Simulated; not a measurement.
# Y2AsN: a single-point run

Wanted: a converged single-point run for Y2AsN, and a check of what comes out. The structure is shown as the input types it. The cell is built on a prototype (ordering on rocksalt) and needn't be the phase found in nature.

Computed with an electronic-structure code (density functional or hybrid calculation with the settings of its input, plane waves (as first typed), unless a step's input says otherwise).

3 further runs of the same task are left out: 1 for a known fault of the program, 2 that didn't finish.

### Step 1. The structure to begin with

It takes space group P4/mmm (No. 123, tetragonal). The conventional cell has a = 3.835 Å, b = 3.835 Å, c = 5.448 Å, α = 90.00°, β = 90.00°, γ = 90.00°. N (site symmetry 4/mmm) is surrounded by 6 Y at 2.71 to 2.72 Å. Y (site symmetry 4/mmm) is surrounded by 4 As at 2.71 Å and 2 N at 2.72 Å. As (site symmetry 4/mmm) is surrounded by 6 Y at 2.71 to 2.72 Å. Around Y (site symmetry 4/mmm) lie 4 N at 2.71 Å and 2 As at 2.72 Å.

As a file:

```cif
data_structure
_symmetry_space_group_name_H-M 'P 1'
_symmetry_Int_Tables_number 1
_cell_length_a 3.8347
_cell_length_b 3.8347
_cell_length_c 5.4481
_cell_angle_alpha 90.000
_cell_angle_beta 90.000
_cell_angle_gamma 90.000
_cell_volume 80.11
loop_
_atom_site_label
_atom_site_type_symbol
_atom_site_fract_x
_atom_site_fract_y
_atom_site_fract_z
_atom_site_occupancy
N1 N 0.00000 0.00000 0.00000 1
Y1 Y 0.00000 0.00000 0.50000 1
As1 As 0.50000 0.50000 0.50000 1
Y2 Y 0.50000 0.50000 0.00000 1
```

### Step 2. Input and run

Contents of input.yaml:

```yaml
crystal:
  lattice:
    - [3.834682858, 0.0, 0.0]
    - [0.0, 3.834682858, 0.0]
    - [0.0, 0.0, 5.4480788506]
  atoms:
    - { symbol: "N", position: [0.0, 0.0, 0.0] }
    - { symbol: "Y", position: [0.0, 0.0, 0.5] }
    - { symbol: As, position: [0.5, 0.5, 0.5] }
    - { symbol: "Y", position: [0.5, 0.5, 0.0] }
kpoints:
  mp_grid: { grid: [4, 4, 4] }
hamiltonian:
  xc: r2scan
scf:
  occupations: { method: fermi_dirac, width: 0.02 }
  n_extra_bands: 5
  max_iter: 83
output:
  forces: true
  stress: true
  eigenvalues: true
basis:
  ecutwfc: 80
```

Run with:

```bash
$ dft run input.yaml --threads 4 --pin off --max-ram 3686MiB --backend cpu --events-out ev --progress --plain --runs-dir out
```

What happens when this is run?

The run converged and reported no error, with warnings (cutoff below recommended). It gives a pressure of -38 GPa, which is large.

The suspect setting: basis.ecutwfc is 80. The cutoff lies far under what these potentials need. The potentials' recommended cutoff is 500 eV.

Run again and compare: delete basis.ecutwfc (the default then holds).

Cost: of two timed runs behind this (inputs of 4 atoms), the shorter took 0.93 s of wall time and the longer 3.4 s, on 4 threads of Arm Neoverse N1. For example: r2SCAN single point, 3.4 s. The hosts were shared, and the program was a development build.
